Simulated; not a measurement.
# CH₉NSi (built from SMILES CN[SiH3].[H][H]): search for a transition state

Is there a first-order saddle for this four-centre ligand exchange, which should form Si1–H8, N2–H7 and break Si1–N2, H7–H8, and which two structures does it connect?

The runs use an electronic-structure code, Gaussian basis; PBE0-D4, def2-SVP first, then def2-TZVP.

152 further runs of the same task are left out: 152 set aside as unsound or not needed.

## 1. The starting structure

The guess: 12 atoms, charge 0, spin multiplicity 1.

Atoms are counted from 1 here; the program's logs count them from 0.

Bond lengths: Si1–N2 1.843 Å, Si1–H4 1.446 Å, Si1–H5 1.445 Å, Si1–H6 1.487 Å, N2–C3 1.450 Å, N2–H7 1.241 Å, N2–H9 1.014 Å, C3–H10 1.092 Å, C3–H11 1.088 Å, C3–H12 1.093 Å. Angles: N2–Si1–H4 108.9°, N2–Si1–H5 110.8°, N2–Si1–H6 99.8°, H4–Si1–H5 126.5°, H4–Si1–H6 103.6°, H5–Si1–H6 103.3°, Si1–N2–C3 117.5°, Si1–N2–H7 82.7°, Si1–N2–H9 113.3°, C3–N2–H7 117.4°, C3–N2–H9 109.7°, H7–N2–H9 114.2°, N2–C3–H10 111.1°, N2–C3–H11 108.2°, N2–C3–H12 111.6°, H10–C3–H11 108.7°, H10–C3–H12 108.7°, H11–C3–H12 108.5°.

Coordinates:

```
Si    0.1163    0.5902    1.2437
N     0.4325    0.0279   -0.4831
C    -0.3030   -1.1295   -0.9555
H     1.0781    1.6137    1.5878
H    -1.3015    0.6127    1.5235
H     0.5940   -0.6043    1.9897
H    -0.0239    1.1469   -0.7639
H    -0.4911    2.1004   -0.2196
H     1.4181   -0.0835   -0.6939
H    -0.1290   -1.2980   -2.0198
H    -1.3637   -0.9432   -0.8013
H    -0.0267   -2.0334   -0.4076
```

Distances that are to change: Si1–H8 2.19 Å, N2–H7 1.24 Å, Si1–N2 1.84 Å, H7–H8 1.19 Å.

## 2. Constrained relaxation of the guess

Input file hold/in.yaml:

```yaml
crystal:
  periodic: [false, false, false]
  atoms:
    - {symbol: Si, position_ang: [0.116300, 0.590200, 1.243700]}
    - {symbol: N, position_ang: [0.432500, 0.027900, -0.483100]}
    - {symbol: C, position_ang: [-0.303000, -1.129500, -0.955500]}
    - {symbol: H, position_ang: [1.078100, 1.613700, 1.587800]}
    - {symbol: H, position_ang: [-1.301500, 0.612700, 1.523500]}
    - {symbol: H, position_ang: [0.594000, -0.604300, 1.989700]}
    - {symbol: H, position_ang: [-0.023900, 1.146900, -0.763900]}
    - {symbol: H, position_ang: [-0.491100, 2.100400, -0.219600]}
    - {symbol: H, position_ang: [1.418100, -0.083500, -0.693900]}
    - {symbol: H, position_ang: [-0.129000, -1.298000, -2.019800]}
    - {symbol: H, position_ang: [-1.363700, -0.943200, -0.801300]}
    - {symbol: H, position_ang: [-0.026700, -2.033400, -0.407600]}
basis:
  gaussian: {orbitals: def2-SVP}
hamiltonian: {xc: pbe0, dispersion: d4}
relax: {f_tol: 0.04, max_steps: 150, escape_saddle: false, constraints: [{distance: [0, 7]}, {distance: [1, 6]}, {distance: [0, 1]}, {distance: [6, 7]}]}
```

Launch:

```
$ dft run in.yaml --threads 4 --pin off --events-out ev --progress --plain --max-ram 9574MiB
```

Further steps of the session: Force constants to start from; Saddle search in the small basis; Saddle search in triple zeta; Checking the order of the point; Relaxing after a step of 0.30 Å one way along the mode; Relaxing after a step of 0.30 Å the other way along the mode.

Before running it: what results should come out? Wanted: imaginary mode; barrier from the start side; barrier from the end side; energy of the step; pairs that change; zero-point energy at the saddle.

The runs gave:

```
                       quantity                                                     value
                 imaginary mode                                                1346i cm⁻¹
    barrier from the start side                                                  1.796 eV
      barrier from the end side                                                  1.703 eV
             energy of the step                                                 +0.093 eV
              pairs that change  Si1–H8 formed, N2–H7 formed, Si1–N2 broken, H7–H8 broken
zero-point energy at the saddle                                                  2.541 eV
```

One imaginary mode, 1346i cm⁻¹, makes this a first-order saddle. It joins the planned start and end. At PBE0-D4/def2-TZVP the electronic barrier is 1.796 eV, about 70 kT at 298 K, and the step runs 0.093 eV uphill. The barrier is thin enough for tunnelling; the leading (Wigner) term alone is a factor of 2.8 at 298 K. A step off the saddle overshot and began above it in energy, so the link to its end is likely but not proven.

Time and hardware: 160 of the runs behind this (inputs of 2 to 12 atoms) took 0.1 to 86 s of wall time each (median 1.6 s), on 4 threads of Arm Neoverse V1. Among them: PBE0-D4/def2-SVP (5 runs, 12 atoms), 0.65 to 52 s each; PBE0-D4/def2-TZVP relaxation (4 runs, 2 to 10 atoms), 0.15 to 8.5 s each; PBE0-D4/def2-TZVP (2 runs, 12 atoms), 30 to 41 s each; PBE0-D4/def2-TZVP vibrational analysis (7 runs, 2 to 12 atoms), 0.2 to 86 s each. Each time covers all that its run computed. The hosts were shared, and the program was a development build.
